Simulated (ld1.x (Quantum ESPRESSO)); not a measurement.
# Pseudopotential generation for osmium: PAW, PBE, part 2 of 2

Task: generate the file, and judge it by its errors in other configurations, its logarithmic derivatives, its ghosts and its cutoff.

ld1.x (Quantum ESPRESSO) 7.5; PBE, scalar-relativistic. Earlier steps stand in the parts before.

## Step 3: Transferability test

File Os.test.in:

```
 &input
   title='Os', zed=76., rel=1, dft='PBE', iswitch=2,
   config='[Xe] 4f14 5d6 5f-2 6s2 6p0'
 /
 &test
   file_pseudo='Os.UPF', nconf=8,
   configts(1)='5s2 5p6 5d6 6s2 6p0',
   configts(2)='5s2 5p6 5d6 6s1 6p0',
   configts(3)='5s2 5p6 5d6 6s0 6p0',
   configts(4)='5s2 5p6 5d5 6s0 6p0',
   configts(5)='5s2 5p6 5d5 6s2 6p1',
   configts(6)='5s2 5p6 5d7 6s0 6p0',
   configts(7)='5s2 5p5 5d6 6s2 6p0',
   configts(8)='5s2 5p6 5d6 6s0 6p1'
 /
```

On the command line:

```console
ld1.x < Os.test.in > Os.test.out
```

Os.test.out, the pseudopotential blocks, each with the warnings that came before it:

```text
     ---------------------- Testing the pseudopotential ----------------------

     Os
     scalar relativistic calculation

     atomic number is 76.00   valence charge is 16.00
     dft =SLA  PW   PBX  PBC   lsd =0 sic =0 latt =0  beta=0.20 tr2=1.0E-14
     mesh =1275 r(mesh) =  98.91557 xmin = -7.00 dx = 0.01250

     n l     nl             e AE (Ry)        e PS (Ry)    De AE-PS (Ry)
     1 0     5S   1( 2.00)       -6.72891       -6.72883       -0.00008
     2 1     5P   1( 6.00)       -3.73661       -3.73655       -0.00006
     3 2     5D   1( 6.00)       -0.45972       -0.45970       -0.00003
     2 0     6S   1( 2.00)       -0.45176       -0.45175       -0.00001
     3 1     6P   1( 0.00)       -0.09329       -0.09329       -0.00000

     eps = 3.7E-15  iter = 11

     Etot =  -34507.716204 Ry,  -17253.858102 Ha, -469501.397053 eV
     Etotps =  -832.637035 Ry,    -416.318517 Ha,  -11328.603977 eV

     Ekin =     326.934044 Ry,     163.467022 Ha,    4448.164277 eV
     Encl =    -632.316314 Ry,    -316.158157 Ha,   -8603.101731 eV
     Ehrt =     149.065934 Ry,      74.532967 Ha,    2028.145353 eV
     Ecxc =    -676.320698 Ry,    -338.160349 Ha,   -9201.811876 eV
     (Ecc =     -35.384897 Ry,     -17.692449 Ha,    -481.436056 eV)

     ---------------------- End of pseudopotential test ----------------------

     ---------------------- Testing the pseudopotential ----------------------

     Os
     scalar relativistic calculation

     atomic number is 76.00   valence charge is 16.00
     dft =SLA  PW   PBX  PBC   lsd =0 sic =0 latt =0  beta=0.20 tr2=1.0E-14
     mesh =1275 r(mesh) =  98.91557 xmin = -7.00 dx = 0.01250

     n l     nl             e AE (Ry)        e PS (Ry)    De AE-PS (Ry)
     1 0     5S   1( 2.00)       -7.32049       -7.31315       -0.00734  !
     2 1     5P   1( 6.00)       -4.33036       -4.32533       -0.00503  !
     3 2     5D   1( 6.00)       -1.03916       -1.03826       -0.00089
     2 0     6S   1( 1.00)       -0.96585       -0.96576       -0.00010
     3 1     6P   1( 0.00)       -0.52175       -0.52314        0.00139

     eps = 4.2E-15  iter = 31

     Etot =  -34507.012330 Ry,  -17253.506165 Ha, -469491.820349 eV
     Etotps =  -831.932896 Ry,    -415.966448 Ha,  -11319.023686 eV
     dEtot_ae =       0.703875 Ry
     dEtot_ps =       0.704138 Ry,   Delta E=      -0.000264 Ry

     Ekin =     327.244774 Ry,     163.622387 Ha,    4452.391978 eV
     Encl =    -623.224352 Ry,    -311.612176 Ha,   -8479.399287 eV
     Ehrt =     139.998992 Ry,      69.999496 Ha,    1904.783316 eV
     Ecxc =    -675.952310 Ry,    -337.976155 Ha,   -9196.799694 eV
     (Ecc =     -35.384897 Ry,     -17.692449 Ha,    -481.436056 eV)

     ---------------------- End of pseudopotential test ----------------------

     ---------------------- Testing the pseudopotential ----------------------

     Os
     scalar relativistic calculation

     atomic number is 76.00   valence charge is 16.00
     dft =SLA  PW   PBX  PBC   lsd =0 sic =0 latt =0  beta=0.20 tr2=1.0E-14
     mesh =1275 r(mesh) =  98.91557 xmin = -7.00 dx = 0.01250

     n l     nl             e AE (Ry)        e PS (Ry)    De AE-PS (Ry)
     1 0     5S   1( 2.00)       -7.98976       -7.97356       -0.01621  !
     2 1     5P   1( 6.00)       -5.00008       -4.98766       -0.01242  !
     3 2     5D   1( 6.00)       -1.68483       -1.68168       -0.00315
     2 0     6S   1( 0.00)       -1.52855       -1.52780       -0.00075
     3 1     6P   1( 0.00)       -1.01023       -1.01559        0.00536  !

     eps = 1.8E-15  iter = 21

     Etot =  -34505.769134 Ry,  -17252.884567 Ha, -469474.905810 eV
     Etotps =  -830.689683 Ry,    -415.344842 Ha,  -11302.108911 eV
     dEtot_ae =       1.947070 Ry
     dEtot_ps =       1.947351 Ry,   Delta E=      -0.000281 Ry

     Ekin =     326.456003 Ry,     163.228001 Ha,    4441.660193 eV
     Encl =    -612.045696 Ry,    -306.022848 Ha,   -8327.305919 eV
     Ehrt =     130.431671 Ry,      65.215836 Ha,    1774.613292 eV
     Ecxc =    -675.531661 Ry,    -337.765831 Ha,   -9191.076476 eV
     (Ecc =     -35.384897 Ry,     -17.692449 Ha,    -481.436056 eV)

     ---------------------- End of pseudopotential test ----------------------

     ---------------------- Testing the pseudopotential ----------------------

     Os
     scalar relativistic calculation

     atomic number is 76.00   valence charge is 16.00
     dft =SLA  PW   PBX  PBC   lsd =0 sic =0 latt =0  beta=0.20 tr2=1.0E-14
     mesh =1275 r(mesh) =  98.91557 xmin = -7.00 dx = 0.01250

     n l     nl             e AE (Ry)        e PS (Ry)    De AE-PS (Ry)
     1 0     5S   1( 2.00)       -8.98368       -8.99673        0.01304  !
     2 1     5P   1( 6.00)       -5.97399       -5.98059        0.00660  !
     3 2     5D   1( 5.00)       -2.57129       -2.57456        0.00326
     2 0     6S   1( 0.00)       -2.23706       -2.23369       -0.00338
     3 1     6P   1( 0.00)       -1.62213       -1.64170        0.01957  !

     eps = 2.1E-15  iter = 24

     Etot =  -34503.648948 Ry,  -17251.824474 Ha, -469446.059215 eV
     Etotps =  -828.570175 Ry,    -414.285087 Ha,  -11273.271530 eV
     dEtot_ae =       4.067256 Ry
     dEtot_ps =       4.066860 Ry,   Delta E=       0.000396 Ry

     Ekin =     318.278500 Ry,     159.139250 Ha,    4330.399604 eV
     Encl =    -589.690050 Ry,    -294.845025 Ha,   -8023.141864 eV
     Ehrt =     117.260040 Ry,      58.630020 Ha,    1595.404118 eV
     Ecxc =    -674.418665 Ry,    -337.209332 Ha,   -9175.933388 eV
     (Ecc =     -35.384897 Ry,     -17.692449 Ha,    -481.436056 eV)

     ---------------------- End of pseudopotential test ----------------------

     ---------------------- Testing the pseudopotential ----------------------

     Os
     scalar relativistic calculation

     atomic number is 76.00   valence charge is 16.00
     dft =SLA  PW   PBX  PBC   lsd =0 sic =0 latt =0  beta=0.20 tr2=1.0E-14
     mesh =1275 r(mesh) =  98.91557 xmin = -7.00 dx = 0.01250

     n l     nl             e AE (Ry)        e PS (Ry)    De AE-PS (Ry)
     1 0     5S   1( 2.00)       -7.05723       -7.07283        0.01560  !
     2 1     5P   1( 6.00)       -4.05080       -4.05892        0.00812  !
     3 2     5D   1( 5.00)       -0.70918       -0.71035        0.00117
     2 0     6S   1( 2.00)       -0.59522       -0.59226       -0.00296
     3 1     6P   1( 1.00)       -0.17682       -0.17733        0.00051

     eps = 4.2E-15  iter = 25

     Etot =  -34507.267513 Ry,  -17253.633757 Ha, -469495.292301 eV
     Etotps =  -832.188004 Ry,    -416.094002 Ha,  -11322.494607 eV
     dEtot_ae =       0.448691 Ry
     dEtot_ps =       0.449030 Ry,   Delta E=      -0.000339 Ry

     Ekin =     322.429018 Ry,     161.214509 Ha,    4386.870272 eV
     Encl =    -623.469815 Ry,    -311.734908 Ha,   -8482.738976 eV
     Ehrt =     144.609549 Ry,      72.304774 Ha,    1967.513140 eV
     Ecxc =    -675.756756 Ry,    -337.878378 Ha,   -9194.139044 eV
     (Ecc =     -35.384897 Ry,     -17.692449 Ha,    -481.436056 eV)

     ---------------------- End of pseudopotential test ----------------------

     ---------------------- Testing the pseudopotential ----------------------

     Os
     scalar relativistic calculation

     atomic number is 76.00   valence charge is 16.00
     dft =SLA  PW   PBX  PBC   lsd =0 sic =0 latt =0  beta=0.20 tr2=1.0E-14
     mesh =1275 r(mesh) =  98.91557 xmin = -7.00 dx = 0.01250

     n l     nl             e AE (Ry)        e PS (Ry)    De AE-PS (Ry)
     1 0     5S   1( 2.00)       -7.11724       -7.09417       -0.02307  !
     2 1     5P   1( 6.00)       -4.14019       -4.12419       -0.01600  !
     3 2     5D   1( 7.00)       -0.89997       -0.89866       -0.00131
     2 0     6S   1( 0.00)       -0.89341       -0.89527        0.00186
     3 1     6P   1( 0.00)       -0.47819       -0.48050        0.00231

     eps = 3.0E-15  iter = 26

     Etot =  -34507.051868 Ry,  -17253.525934 Ha, -469492.358302 eV
     Etotps =  -831.969993 Ry,    -415.984996 Ha,  -11319.528407 eV
     dEtot_ae =       0.664336 Ry
     dEtot_ps =       0.667042 Ry,   Delta E=      -0.002706 Ry

     Ekin =     330.042198 Ry,     165.021099 Ha,    4490.452862 eV
     Encl =    -628.332547 Ry,    -314.166273 Ha,   -8548.899812 eV
     Ehrt =     142.679678 Ry,      71.339839 Ha,    1941.255911 eV
     Ecxc =    -676.359321 Ry,    -338.179661 Ha,   -9202.337368 eV
     (Ecc =     -35.384897 Ry,     -17.692449 Ha,    -481.436056 eV)

     ---------------------- End of pseudopotential test ----------------------

     Warning: n=1, l=0 expected 0 nodes, found 1
     Warning: n=2, l=0 expected 1 nodes, found 2
     Warning: n=2, l=1 expected 0 nodes, found 1
     Warning: n=3, l=2 expected 0 nodes, found 1
     ---------------------- Testing the pseudopotential ----------------------

     Os
     scalar relativistic calculation

     atomic number is 76.00   valence charge is 16.00
     dft =SLA  PW   PBX  PBC   lsd =0 sic =0 latt =0  beta=0.20 tr2=1.0E-14
     mesh =1275 r(mesh) =  98.91557 xmin = -7.00 dx = 0.01250

     n l     nl             e AE (Ry)        e PS (Ry)    De AE-PS (Ry)
     1 0     5S   1( 2.00)       -7.69535       -7.74904        0.05369  !
     2 1     5P   1( 5.00)       -4.66496       -4.69699        0.03203  !
     3 2     5D   1( 6.00)       -1.26416       -1.27625        0.01209  !
     2 0     6S   1( 2.00)       -1.06114       -1.05946       -0.00168
     3 1     6P   1( 0.00)       -0.57353       -0.57678        0.00325

     eps = 2.2E-15  iter = 29

     Etot =  -34503.532921 Ry,  -17251.766461 Ha, -469444.480588 eV
     Etotps =  -828.432938 Ry,    -414.216469 Ha,  -11271.404330 eV
     dEtot_ae =       4.183283 Ry
     dEtot_ps =       4.204097 Ry,   Delta E=      -0.020813 Ry

     Ekin =     311.383114 Ry,     155.691557 Ha,    4236.583086 eV
     Encl =    -600.348439 Ry,    -300.174220 Ha,   -8168.156630 eV
     Ehrt =     135.402690 Ry,      67.701345 Ha,    1842.247452 eV
     Ecxc =    -674.870303 Ry,    -337.435151 Ha,   -9182.078238 eV
     (Ecc =     -35.384897 Ry,     -17.692449 Ha,    -481.436056 eV)

     ---------------------- End of pseudopotential test ----------------------

     ---------------------- Testing the pseudopotential ----------------------

     Os
     scalar relativistic calculation

     atomic number is 76.00   valence charge is 16.00
     dft =SLA  PW   PBX  PBC   lsd =0 sic =0 latt =0  beta=0.20 tr2=1.0E-14
     mesh =1275 r(mesh) =  98.91557 xmin = -7.00 dx = 0.01250

     n l     nl             e AE (Ry)        e PS (Ry)    De AE-PS (Ry)
     1 0     5S   1( 2.00)       -7.43801       -7.41675       -0.02126  !
     2 1     5P   1( 6.00)       -4.44763       -4.42861       -0.01901  !
     3 2     5D   1( 6.00)       -1.14365       -1.13600       -0.00766  !
     2 0     6S   1( 0.00)       -1.03971       -1.03522       -0.00449
     3 1     6P   1( 1.00)       -0.58007       -0.58268        0.00261

     eps = 6.6E-15  iter = 22

     Etot =  -34506.560705 Ry,  -17253.280353 Ha, -469485.675687 eV
     Etotps =  -831.485414 Ry,    -415.742707 Ha,  -11312.935376 eV
     dEtot_ae =       1.155499 Ry
     dEtot_ps =       1.151621 Ry,   Delta E=       0.003878 Ry

     Ekin =     325.882287 Ry,     162.941143 Ha,    4433.854385 eV
     Encl =    -620.027622 Ry,    -310.013811 Ha,   -8435.905554 eV
     Ehrt =     138.476392 Ry,      69.238196 Ha,    1884.067297 eV
     Ecxc =    -675.816470 Ry,    -337.908235 Ha,   -9194.951503 eV
     (Ecc =     -35.384897 Ry,     -17.692449 Ha,    -481.436056 eV)

     ---------------------- End of pseudopotential test ----------------------
```

The tests as a table, with energies relative to 5s2 5p6 5d6 6s2 6p0. A star marks tests that logged a warning.

```tsv
valence configuration	charge	ΔE all-electron (eV)	error AE − PS (meV)
5s2 5p6 5d6 6s1 6p0	+1	9.577	-3.6
5s2 5p6 5d6 6s0 6p0	+2	26.491	-3.8
5s2 5p6 5d5 6s0 6p0	+3	55.338	+5.4
5s2 5p6 5d5 6s2 6p1	0	6.105	-4.6
5s2 5p6 5d7 6s0 6p0	+1	9.039	-37
5s2 5p5 5d6 6s2 6p0 *	+1	56.916	-283
5s2 5p6 5d6 6s0 6p1	+1	15.721	+53
```

## Step 4: Scattering by logarithmic derivatives

Taken from the files of the generation run. The phase is arctan(r·u′/u) with u = r·R, unwrapped, with energies in Ry. A pole is an energy at which the radial function vanishes at the test radius. The pseudo phase is shifted by a multiple of π to meet the all-electron one at the reference energy. Levels narrower than the energy grid can be missing from the poles. Left out: p, where the overlap operator is not positive , so their phases aren't trusted. The last column is the largest difference on the grid between −1 and +1 Ry.

| channel | radius (bohr) | reference (Ry) | poles AE | poles PS | window around the reference with phases within 0.05 rad (Ry) | largest difference near zero (rad) |
| --- | --- | --- | --- | --- | --- | --- |
| s | 2.40 | -0.45 | -6.69, 2.91 | -6.69, 2.94 | the whole range | 0.001 |
| d | 2.40 | -0.46 | 0.26 | 0.26, 2.40 | below 1.9 | 0.010 |
| f | 2.40 | 0.05 | -3.82, 4.40 | 4.28 | -3.8 to 4.7 | 0.000 |

Phases (rad) along the scan:

| E (Ry) | d AE | d PS | f AE | f PS |
| --- | --- | --- | --- | --- |
| -9.00 | 1.430 | 1.426 | 1.439 | -1.702 |
| -8.52 | 1.426 | 1.422 | 1.436 | -1.706 |
| -8.04 | 1.422 | 1.417 | 1.432 | -1.709 |
| -7.56 | 1.417 | 1.412 | 1.429 | -1.713 |
| -7.08 | 1.411 | 1.407 | 1.424 | -1.717 |
| -6.60 | 1.405 | 1.400 | 1.420 | -1.721 |
| -6.12 | 1.398 | 1.393 | 1.415 | -1.726 |
| -5.64 | 1.391 | 1.385 | 1.409 | -1.732 |
| -5.16 | 1.381 | 1.376 | 1.403 | -1.738 |
| -4.68 | 1.371 | 1.365 | 1.396 | -1.744 |
| -4.20 | 1.358 | 1.351 | 1.387 | -1.752 |
| -3.72 | 1.342 | 1.335 | -1.750 | -1.761 |
| -3.24 | 1.322 | 1.314 | -1.769 | -1.771 |
| -2.76 | 1.294 | 1.286 | -1.782 | -1.782 |
| -2.28 | 1.253 | 1.245 | -1.796 | -1.796 |
| -1.80 | 1.182 | 1.174 | -1.813 | -1.813 |
| -1.32 | 1.026 | 1.016 | -1.835 | -1.835 |
| -0.84 | 0.382 | 0.372 | -1.863 | -1.863 |
| -0.36 | -1.163 | -1.163 | -1.901 | -1.901 |
| 0.12 | -1.524 | -1.526 | -1.956 | -1.956 |
| 0.60 | -1.651 | -1.652 | -2.044 | -2.044 |
| 1.08 | -1.732 | -1.732 | -2.206 | -2.206 |
| 1.56 | -1.805 | -1.812 | -2.573 | -2.574 |
| 2.04 | -1.891 | -2.034 | -3.407 | -3.408 |
| 2.52 | -2.018 | -4.824 | -4.128 | -4.128 |
| 3.00 | -2.252 | -4.980 | -4.427 | -4.428 |
| 3.48 | -2.778 | -5.079 | -4.570 | -4.572 |
| 3.96 | -3.629 | -5.194 | -4.655 | -4.663 |
| 4.44 | -4.140 | -5.358 | -4.717 | -4.739 |
| 4.92 | -4.364 | -5.619 | -4.768 | -4.856 |

## Step 5: Cutoff and ghost test in a Bessel basis

A separate test, outside the generator: the pseudo-atom's Hamiltonian at the reference potential is diagonalised in spherical Bessel functions j_l(qr) that vanish at 20 bohr, with q² up to the cutoff.

No cutoffs are read. The overlap operator is not positive in p (lowest eigenvalue -0.814), so the test is not defined there. The ghost test is not conclusive.

## Step 6: Results

This closing draws on all 2 parts.

| quantity | value |
| --- | --- |
| cutoffs | not determined |
| bound ghosts | not determined |
| largest test error (AE − PS) | -283 meV, for 5s2 5p5 5d6 6s2 6p0 (this test logged a warning) |
| largest phase difference near zero energy, channels read | 0.010 rad |
| lowest eigenvalue of the overlap (Bessel basis) | -0.814 (p) |

The overlap operator is not positive definite in p, so a plane-wave run would break down once the basis is large enough. The worst unpolarised test, 5s2 5p5 5d6 6s2 6p0, is off by 283 meV on 56.9 eV; by total energies transferability rates as poor. That test lies far up in energy; among those under 40 eV, nearer to bonding, the largest error is 53 meV. No cutoffs are read. Ghosts could not be judged. Near zero energy the phases of the channels with partial waves that could be evaluated agree within 0.010 rad. All of this concerns the isolated atom, not yet a solid.

Time and hardware: the run behind this needed 3.2 s of wall time on one thread of Arm Neoverse V1. The machine was shared, so the time is rough.
